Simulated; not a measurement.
# CuTe: the cost of one run

Program: an electronic-structure code. Level of theory: DFT PBE, scalar-relativistic, plane waves, PAW. These are calculated values, not measurements.

## 1. The starting structure

Symmetry: P-6m2, No. 187, hexagonal system. The conventional cell has a = 3.601 Å, b = 3.601 Å, c = 3.513 Å, α = 90.00°, β = 90.00°, γ = 120.00°. Around Cu (site symmetry -6m2) lie 6 Te at 2.72 Å. Around Te (site symmetry -6m2) lie 6 Cu at 2.72 Å.

Structure file:

```
Cu Te
1.0
     3.60148    0.00000    0.00000
    -1.80074    3.11897    0.00000
     0.00000    0.00000    3.51270
Cu Te
1 1
Direct
  0.00000 0.00000 0.00000
  0.66667 0.33333 0.50000
```

This is candidate A: tungsten carbide type (P-6m2, No. 187).

(A quick probe on a coarse mesh, which set the mesh and smearing, is not shown.)

## 3. Rough relaxation on the coarse mesh (candidate A)

Contents of input.yaml:

```yaml
crystal:
  lattice:
    - [3.6014807794, 0.0, 0.0]
    - [-1.8007403897, 3.1189738462, 0.0]
    - [0.0, 0.0, 3.5126992176]
  atoms:
    - { symbol: Cu, position: [0.0, 0.0, 0.0] }
    - { symbol: Te, position: [0.6666666667, 0.3333333333, 0.5] }
basis:
  ecutwfc: 420
kpoints:
  mp_grid: { grid: [6, 6, 6] }
hamiltonian:
  xc: pbe
scf:
  occupations: { method: gaussian, width: 0.1 }
  lower_state_search: "off"
output:
  forces: true
  stress: true
  eigenvalues: true
relax:
  adjacent_minimum: "off"
  f_tol: 0.04
  max_steps: 70
  cell: { stress_tol: 0.4 }
```

Started as:

```
$ dft run input.yaml --threads 1 --pin off --max-ram 2560MiB --backend cpu --events-out ev --progress --plain --runs-dir out
```

What time and memory should one allow on 1 thread of Arm Neoverse V1, shared host?

About 12 s, with a peak of 0.33 GiB.
